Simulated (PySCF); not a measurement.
# C₃H₆O₂Si: core binding energies at several levels of theory, part 2 of 4

PySCF 2.14.0. Atoms count from 0. The steps go on from the part before.

## 4. Core holes by ΔSCF: PBE0, X2C

What the job is given:

```
{"job": {"kind": "xps", "xc": "PBE0"}, "charge": 0, "multiplicity": 1}
O      1.138285     2.554418     0.062813
C      0.591464     1.491590     0.022592
O     -0.713499     1.358938     0.377019
C     -1.308340     0.081556     0.160753
C     -0.286162    -1.054396     0.286805
Si     1.264749    -0.266201    -0.431823
H     -1.769141     0.075632    -0.842810
H     -2.120712    -0.003854     0.896501
H     -0.099312    -1.285954     1.348543
H     -0.644987    -1.971512    -0.200575
H      2.544752    -0.581874     0.256449
H      1.403940    -0.419355    -1.909033
```

With the program's defaults for keys left out, this is: delta-SCF UKS PBE0, pcX-2 on the ionised atom, pcseg-1 elsewhere, spin-free X2C.

The program printed:

```text
ground state, core basis on atom 0 (O), 149 functions
  cycle   1  E = -557.97087491  |g| = 8.84e-01
  cycle   2  E = -557.50695771  |g| = 1.78e+00
  cycle   3  E = -558.10641169  |g| = 2.70e-01
  cycle   4  E = -558.11906590  |g| = 1.09e-01
  cycle   5  E = -558.12112438  |g| = 2.30e-02
  cycle   6  E = -558.12124178  |g| = 6.69e-03
  cycle   7  E = -558.12125292  |g| = 1.15e-03
  cycle   8  E = -558.12125195  |g| = 5.00e-04
  cycle   9  E = -558.12125299  |g| = 7.21e-05
  E(ground) = -558.12119474 Eh
hole in O 1s of atom 0
  cycle   1  E = -537.55907748  |g| = 2.23e+00
  cycle   2  E = -537.15796540  |g| = 2.16e+00
  cycle   3  E = -538.26006389  |g| = 5.83e-01
  cycle   4  E = -538.28659011  |g| = 5.17e-01
  cycle   5  E = -538.39067627  |g| = 5.07e-02
  cycle   6  E = -538.39142926  |g| = 2.12e-02
  cycle   7  E = -538.39166304  |g| = 2.94e-03
  cycle   8  E = -538.39166823  |g| = 1.24e-03
  cycle   9  E = -538.39166957  |g| = 5.06e-04
  cycle  10  E = -538.39167014  |g| = 1.99e-04
  E(ion) = -538.39159833 Eh   <S^2> = 0.7600   hole on atom = 1.000   binding energy = 536.870 eV
ground state, core basis on atom 1 (C), 149 functions
  cycle   1  E = -558.10016918  |g| = 8.62e-02
  cycle   2  E = -558.09775798  |g| = 1.30e-01
  cycle   3  E = -558.10080064  |g| = 2.70e-02
  cycle   4  E = -558.10090555  |g| = 1.33e-02
  cycle   5  E = -558.10093946  |g| = 7.73e-04
  cycle   6  E = -558.10093963  |g| = 1.39e-04
  E(ground) = -558.10088270 Eh
hole in C 1s of atom 1
  cycle   1  E = -546.76512528  |g| = 1.51e+00
  cycle   2  E = -544.82217706  |g| = 2.29e+00
  cycle   3  E = -547.07812987  |g| = 6.53e-01
  cycle   4  E = -547.15974545  |g| = 6.22e-01
  cycle   5  E = -547.29149325  |g| = 2.39e-01
  cycle   6  E = -547.31166074  |g| = 7.49e-02
  cycle   7  E = -547.31382751  |g| = 1.40e-02
  cycle   8  E = -547.31392609  |g| = 5.94e-03
  cycle   9  E = -547.31396774  |g| = 2.96e-03
  cycle  10  E = -547.31400321  |g| = 1.59e-03
  cycle  11  E = -547.31402196  |g| = 9.12e-04
  cycle  12  E = -547.31402637  |g| = 5.80e-04
  cycle  13  E = -547.31402857  |g| = 2.66e-04
  E(ion) = -547.31389051 Eh   <S^2> = 0.7812   hole on atom = 1.000   binding energy = 293.529 eV
ground state, core basis on atom 2 (O), 149 functions
  cycle   1  E = -558.12198718  |g| = 9.39e-02
  cycle   2  E = -558.12156667  |g| = 6.00e-02
  cycle   3  E = -558.12165461  |g| = 5.62e-02
  cycle   4  E = -558.12219182  |g| = 1.16e-02
  cycle   5  E = -558.12221757  |g| = 1.31e-03
  cycle   6  E = -558.12221904  |g| = 3.08e-04
  E(ground) = -558.12215742 Eh
hole in O 1s of atom 2
  cycle   1  E = -537.50204236  |g| = 2.24e+00
  cycle   2  E = -536.74318060  |g| = 2.41e+00
  cycle   3  E = -538.12247354  |g| = 7.49e-01
  cycle   4  E = -538.20618653  |g| = 5.89e-01
  cycle   5  E = -538.33507286  |g| = 6.02e-02
  cycle   6  E = -538.33628753  |g| = 2.12e-02
  cycle   7  E = -538.33650606  |g| = 4.29e-03
  cycle   8  E = -538.33651571  |g| = 1.08e-03
  cycle   9  E = -538.33651644  |g| = 4.92e-04
  E(ion) = -538.33646869 Eh   <S^2> = 0.7596   hole on atom = 1.000   binding energy = 538.396 eV
ground state, core basis on atom 3 (C), 149 functions
  cycle   1  E = -558.09568546  |g| = 8.42e-02
  cycle   2  E = -558.09433777  |g| = 1.06e-01
  cycle   3  E = -558.09623184  |g| = 2.75e-02
  cycle   4  E = -558.09631845  |g| = 1.72e-02
  cycle   5  E = -558.09637528  |g| = 1.53e-03
  cycle   6  E = -558.09637605  |g| = 2.15e-04
  E(ground) = -558.09631123 Eh
hole in C 1s of atom 3
  cycle   1  E = -546.79700320  |g| = 1.51e+00
  cycle   2  E = -545.03147776  |g| = 2.42e+00
  cycle   3  E = -547.03879331  |g| = 8.69e-01
  cycle   4  E = -547.27197612  |g| = 4.66e-01
  cycle   5  E = -547.34568427  |g| = 1.17e-01
  cycle   6  E = -547.35124164  |g| = 3.16e-02
  cycle   7  E = -547.35174407  |g| = 6.57e-03
  cycle   8  E = -547.35176934  |g| = 3.00e-03
  cycle   9  E = -547.35177461  |g| = 1.38e-03
  cycle  10  E = -547.35177629  |g| = 7.46e-04
  cycle  11  E = -547.35177769  |g| = 2.70e-04
  E(ion) = -547.35175390 Eh   <S^2> = 0.7658   hole on atom = 1.000   binding energy = 292.374 eV
ground state, core basis on atom 4 (C), 149 functions
  cycle   1  E = -558.09451486  |g| = 5.90e-02
  cycle   2  E = -558.09450224  |g| = 1.78e-02
  cycle   3  E = -558.09450568  |g| = 1.76e-02
  cycle   4  E = -558.09457241  |g| = 3.77e-03
  cycle   5  E = -558.09457578  |g| = 5.05e-04
  cycle   6  E = -558.09457653  |g| = 2.16e-04
  E(ground) = -558.09439300 Eh
hole in C 1s of atom 4
  cycle   1  E = -546.85368384  |g| = 1.52e+00
  cycle   2  E = -546.35129160  |g| = 1.71e+00
  cycle   3  E = -547.37642618  |g| = 3.21e-01
  cycle   4  E = -547.39643400  |g| = 2.44e-01
  cycle   5  E = -547.41783669  |g| = 5.93e-02
  cycle   6  E = -547.41896093  |g| = 2.75e-02
  cycle   7  E = -547.41924680  |g| = 3.94e-03
  cycle   8  E = -547.41925582  |g| = 1.83e-03
  cycle   9  E = -547.41925942  |g| = 6.23e-04
  cycle  10  E = -547.41925891  |g| = 2.64e-04
  E(ion) = -547.41911618 Eh   <S^2> = 0.7633   hole on atom = 1.000   binding energy = 290.489 eV
ground state, core basis on atom 5 (Si), 160 functions
  cycle   1  E = -558.15919815  |g| = 2.08e-01
  cycle   2  E = -558.15921739  |g| = 2.97e-02
  cycle   3  E = -558.15916099  |g| = 3.06e-02
  cycle   4  E = -558.15934242  |g| = 9.25e-03
  cycle   5  E = -558.15935601  |g| = 2.39e-03
  cycle   6  E = -558.15935897  |g| = 1.80e-04
  E(ground) = -558.15924396 Eh
hole in Si 1s of atom 5
  cycle   1  E = -489.28662149  |g| = 4.39e+00
  cycle   2  E = -489.57111515  |g| = 1.98e+00
  cycle   3  E = -490.03975560  |g| = 8.36e-01
  cycle   4  E = -490.28841321  |g| = 4.55e-01
  cycle   5  E = -490.35399990  |g| = 1.73e-01
  cycle   6  E = -490.36571985  |g| = 6.44e-02
  cycle   7  E = -490.36723277  |g| = 1.24e-02
  cycle   8  E = -490.36730051  |g| = 3.96e-03
  cycle   9  E = -490.36730838  |g| = 6.62e-04
  cycle  10  E = -490.36730848  |g| = 2.91e-04
  E(ion) = -490.36718215 Eh   <S^2> = 0.7521   hole on atom = 1.000   binding energy = 1844.716 eV
hole in Si 2p of atom 5
  cycle   1  E = -553.89532283  |g| = 1.22e+00
  cycle   2  E = -553.84295648  |g| = 1.04e+00
  cycle   3  E = -554.16090947  |g| = 3.90e-01
  cycle   4  E = -554.21799614  |g| = 1.36e-01
  cycle   5  E = -554.22284713  |g| = 7.07e-02
  cycle   6  E = -554.22481870  |g| = 2.39e-02
  cycle   7  E = -554.22504833  |g| = 3.77e-03
  cycle   8  E = -554.22505573  |g| = 1.07e-03
  cycle   9  E = -554.22505723  |g| = 4.27e-04
  E(ion) = -554.22494929 Eh   <S^2> = 0.7544   hole on atom = 1.002   binding energy = 107.058 eV
  2p3/2 = 106.833 eV   2p1/2 = 107.449 eV
```

It took 60 s on 1 thread of Arm Neoverse V1, shared host; peak memory 0.59 GiB.

The holes in one table. −ε is the ground-state orbital energy:

| hole | stands for | environment | ΔSCF (eV; 2p as the shell's mean) | −ε (eV) | ⟨S²⟩ |
| --- | --- | --- | --- | --- | --- |
| O1s on O0 | O0 | ester carbonyl oxygen | 536.87 | 522.7 | 0.760 |
| C1s on C1 | C1 | carbonyl carbon | 293.53 | 281.5 | 0.781 |
| O1s on O2 | O2 | ester alkoxy oxygen | 538.40 | 524.3 | 0.760 |
| C1s on C3 | C3 | sp3 CH2 bonded to O | 292.37 | 280.5 | 0.766 |
| C1s on C4 | C4 | sp3 CH2 bonded to Si | 290.49 | 278.9 | 0.763 |
| Si1s on Si5 | Si5 | silicon bonded to 2 C, 2 H, in a 5-membered ring | 1844.72 | 1807.1 | 0.752 |
| Si2p on Si5 | Si5 | silicon bonded to 2 C, 2 H, in a 5-membered ring | 107.04 | 100.0 | 0.754 |

With the spin-orbit splitting: Si5 2p3/2 106.83, 2p1/2 107.45 eV. The table gives each 2p level as the mean over the whole 2p shell (two parts 2p3/2, one part 2p1/2), which differs a little from the single hole in the log.

## 5. Core holes by ΔSCF: PBE, X2C

Same as in step 4 but for these lines:

```diff
@@ -1,2 +1,2 @@
-{"job": {"kind": "xps", "xc": "PBE0"}, "charge": 0, "multiplicity": 1}
+{"job": {"kind": "xps", "xc": "PBE"}, "charge": 0, "multiplicity": 1}
 O      1.138285     2.554418     0.062813
```

Level: delta-SCF UKS PBE, pcX-2 on the ionised atom, pcseg-1 elsewhere, spin-free X2C.

The program printed:

```text
ground state, core basis on atom 0 (O), 149 functions
  cycle   1  E = -557.90708759  |g| = 9.82e-01
  cycle   2  E = -556.37049659  |g| = 2.73e+00
  cycle   3  E = -558.01707841  |g| = 5.82e-01
  cycle   4  E = -558.07649413  |g| = 2.91e-01
  cycle   5  E = -558.09076125  |g| = 9.74e-02
  cycle   6  E = -558.09289394  |g| = 2.87e-02
  cycle   7  E = -558.09309484  |g| = 5.12e-03
  cycle   8  E = -558.09310168  |g| = 1.72e-03
  cycle   9  E = -558.09310267  |g| = 5.06e-04
  cycle  10  E = -558.09310241  |g| = 1.55e-04
  E(ground) = -558.09299411 Eh
hole in O 1s of atom 0
  cycle   1  E = -537.54049440  |g| = 2.25e+00
  cycle   2  E = -536.30370198  |g| = 2.63e+00
  cycle   3  E = -538.01526500  |g| = 8.89e-01
  cycle   4  E = -538.01300319  |g| = 9.35e-01
  cycle   5  E = -538.36542530  |g| = 1.34e-01
  cycle   6  E = -538.36898784  |g| = 1.01e-01
  cycle   7  E = -538.37373494  |g| = 1.47e-02
  cycle   8  E = -538.37383475  |g| = 4.58e-03
  cycle   9  E = -538.37384486  |g| = 9.94e-04
  cycle  10  E = -538.37384520  |g| = 2.85e-04
  E(ion) = -538.37371420 Eh   <S^2> = 0.7580   hole on atom = 1.000   binding energy = 536.589 eV
ground state, core basis on atom 1 (C), 149 functions
  cycle   1  E = -558.07108340  |g| = 1.01e-01
  cycle   2  E = -558.06370571  |g| = 2.07e-01
  cycle   3  E = -558.07145107  |g| = 5.48e-02
  cycle   4  E = -558.07178520  |g| = 3.67e-02
  cycle   5  E = -558.07205095  |g| = 3.12e-03
  cycle   6  E = -558.07205377  |g| = 4.72e-04
  E(ground) = -558.07194540 Eh
hole in C 1s of atom 1
  cycle   1  E = -546.75790189  |g| = 1.52e+00
  cycle   2  E = -543.74367830  |g| = 2.77e+00
  cycle   3  E = -546.95054540  |g| = 8.06e-01
  cycle   4  E = -546.85997520  |g| = 1.01e+00
  cycle   5  E = -547.20378283  |g| = 5.18e-01
  cycle   6  E = -547.30693234  |g| = 1.13e-01
  cycle   7  E = -547.31140195  |g| = 2.98e-02
  cycle   8  E = -547.31172070  |g| = 1.08e-02
  cycle   9  E = -547.31177477  |g| = 1.85e-03
  cycle  10  E = -547.31177917  |g| = 4.85e-04
  E(ion) = -547.31156131 Eh   <S^2> = 0.7663   hole on atom = 1.000   binding energy = 292.805 eV
ground state, core basis on atom 2 (O), 149 functions
  cycle   1  E = -558.09288611  |g| = 1.17e-01
  cycle   2  E = -558.09094488  |g| = 1.11e-01
  cycle   3  E = -558.09071663  |g| = 1.15e-01
  cycle   4  E = -558.09293337  |g| = 3.84e-02
  cycle   5  E = -558.09321609  |g| = 2.74e-03
  cycle   6  E = -558.09321871  |g| = 1.02e-03
  cycle   7  E = -558.09321790  |g| = 2.15e-04
  E(ground) = -558.09310288 Eh
hole in O 1s of atom 2
  cycle   1  E = -537.48111431  |g| = 2.26e+00
  cycle   2  E = -535.48941559  |g| = 3.07e+00
  cycle   3  E = -537.75543804  |g| = 1.15e+00
  cycle   4  E = -537.91632822  |g| = 1.01e+00
  cycle   5  E = -538.30278763  |g| = 1.75e-01
  cycle   6  E = -538.31333581  |g| = 9.66e-02
  cycle   7  E = -538.31761235  |g| = 2.16e-02
  cycle   8  E = -538.31779860  |g| = 6.13e-03
  cycle   9  E = -538.31781525  |g| = 2.12e-03
  cycle  10  E = -538.31781714  |g| = 4.76e-04
  E(ion) = -538.31772514 Eh   <S^2> = 0.7578   hole on atom = 1.000   binding energy = 538.115 eV
ground state, core basis on atom 3 (C), 149 functions
  cycle   1  E = -558.06716487  |g| = 9.68e-02
  cycle   2  E = -558.06322897  |g| = 1.59e-01
  cycle   3  E = -558.06726782  |g| = 5.83e-02
  cycle   4  E = -558.06754304  |g| = 4.44e-02
  cycle   5  E = -558.06794284  |g| = 4.84e-03
  cycle   6  E = -558.06794752  |g| = 6.32e-04
  cycle   7  E = -558.06794604  |g| = 1.55e-04
  E(ground) = -558.06784683 Eh
hole in C 1s of atom 3
  cycle   1  E = -546.78364052  |g| = 1.52e+00
  cycle   2  E = -543.21181740  |g| = 2.98e+00
  cycle   3  E = -546.34796542  |g| = 1.52e+00
  cycle   4  E = -547.25050306  |g| = 4.93e-01
  cycle   5  E = -547.30519428  |g| = 2.99e-01
  cycle   6  E = -547.33522687  |g| = 1.14e-01
  cycle   7  E = -547.34018603  |g| = 3.55e-02
  cycle   8  E = -547.34067783  |g| = 8.25e-03
  cycle   9  E = -547.34071552  |g| = 1.94e-03
  cycle  10  E = -547.34071871  |g| = 7.46e-04
  cycle  11  E = -547.34071943  |g| = 2.04e-04
  E(ion) = -547.34067495 Eh   <S^2> = 0.7627   hole on atom = 1.000   binding energy = 291.901 eV
ground state, core basis on atom 4 (C), 149 functions
  cycle   1  E = -558.06616432  |g| = 7.31e-02
  cycle   2  E = -558.06606831  |g| = 2.71e-02
  cycle   3  E = -558.06596591  |g| = 3.41e-02
  cycle   4  E = -558.06622901  |g| = 8.21e-03
  cycle   5  E = -558.06623932  |g| = 1.58e-03
  cycle   6  E = -558.06623983  |g| = 7.53e-04
  cycle   7  E = -558.06623992  |g| = 7.37e-05
  E(ground) = -558.06599527 Eh
hole in C 1s of atom 4
  cycle   1  E = -546.83840521  |g| = 1.53e+00
  cycle   2  E = -544.63059035  |g| = 2.60e+00
  cycle   3  E = -547.12593271  |g| = 7.85e-01
  cycle   4  E = -547.12518175  |g| = 8.29e-01
  cycle   5  E = -547.36408424  |g| = 3.13e-01
  cycle   6  E = -547.40118355  |g| = 1.08e-01
  cycle   7  E = -547.40507839  |g| = 3.93e-02
  cycle   8  E = -547.40569909  |g| = 1.15e-02
  cycle   9  E = -547.40575976  |g| = 2.29e-03
  cycle  10  E = -547.40576181  |g| = 6.41e-04
  cycle  11  E = -547.40576217  |g| = 1.98e-04
  E(ion) = -547.40557480 Eh   <S^2> = 0.7609   hole on atom = 1.000   binding energy = 290.085 eV
ground state, core basis on atom 5 (Si), 160 functions
  cycle   1  E = -558.13193462  |g| = 2.66e-01
  cycle   2  E = -558.13183649  |g| = 4.72e-02
  cycle   3  E = -558.13109669  |g| = 7.25e-02
  cycle   4  E = -558.13194678  |g| = 3.28e-02
  cycle   5  E = -558.13213658  |g| = 7.81e-03
  cycle   6  E = -558.13215122  |g| = 1.24e-03
  cycle   7  E = -558.13215019  |g| = 3.74e-04
  E(ground) = -558.13195747 Eh
hole in Si 1s of atom 5
  cycle   1  E = -489.29588767  |g| = 4.42e+00
  cycle   2  E = -488.62782361  |g| = 2.61e+00
  cycle   3  E = -489.15115767  |g| = 1.56e+00
  cycle   4  E = -490.18409793  |g| = 7.31e-01
  cycle   5  E = -490.24806765  |g| = 5.43e-01
  cycle   6  E = -490.36086270  |g| = 2.53e-01
  cycle   7  E = -490.38524984  |g| = 4.32e-02
  cycle   8  E = -490.38592505  |g| = 2.22e-02
  cycle   9  E = -490.38618133  |g| = 3.71e-03
  cycle  10  E = -490.38618810  |g| = 1.44e-03
  cycle  11  E = -490.38618902  |g| = 3.24e-04
  E(ion) = -490.38597950 Eh   <S^2> = 0.7516   hole on atom = 1.000   binding energy = 1843.462 eV
hole in Si 2p of atom 5
  cycle   1  E = -553.88055446  |g| = 1.23e+00
  cycle   2  E = -553.18272252  |g| = 1.58e+00
  cycle   3  E = -553.94377413  |g| = 7.89e-01
  cycle   4  E = -554.18458242  |g| = 2.66e-01
  cycle   5  E = -554.18557523  |g| = 2.51e-01
  cycle   6  E = -554.21083875  |g| = 8.32e-02
  cycle   7  E = -554.21383525  |g| = 1.83e-02
  cycle   8  E = -554.21398812  |g| = 5.25e-03
  cycle   9  E = -554.21400033  |g| = 1.21e-03
  cycle  10  E = -554.21400064  |g| = 5.27e-04
  cycle  11  E = -554.21400104  |g| = 8.56e-05
  E(ion) = -554.21381798 Eh   <S^2> = 0.7528   hole on atom = 1.002   binding energy = 106.618 eV
  2p3/2 = 106.390 eV   2p1/2 = 107.013 eV
```

Run time: 31 s. Hardware: 1 thread of Arm Neoverse V1, shared host; peak memory 0.54 GiB.

The holes in one table. −ε is the ground-state orbital energy:

| hole | stands for | environment | ΔSCF (eV; 2p as the shell's mean) | −ε (eV) | ⟨S²⟩ |
| --- | --- | --- | --- | --- | --- |
| O1s on O0 | O0 | ester carbonyl oxygen | 536.59 | 510.2 | 0.758 |
| C1s on C1 | C1 | carbonyl carbon | 292.80 | 272.0 | 0.766 |
| O1s on O2 | O2 | ester alkoxy oxygen | 538.12 | 511.9 | 0.758 |
| C1s on C3 | C3 | sp3 CH2 bonded to O | 291.90 | 271.2 | 0.763 |
| C1s on C4 | C4 | sp3 CH2 bonded to Si | 290.08 | 269.6 | 0.761 |
| Si1s on Si5 | Si5 | silicon bonded to 2 C, 2 H, in a 5-membered ring | 1843.46 | 1783.8 | 0.752 |
| Si2p on Si5 | Si5 | silicon bonded to 2 C, 2 H, in a 5-membered ring | 106.60 | 94.4 | 0.753 |

With the spin-orbit splitting: Si5 2p3/2 106.39, 2p1/2 107.01 eV. The table gives each 2p level as the mean over the whole 2p shell (two parts 2p3/2, one part 2p1/2), which differs a little from the single hole in the log.

(Part 2 of 4 ends here.)
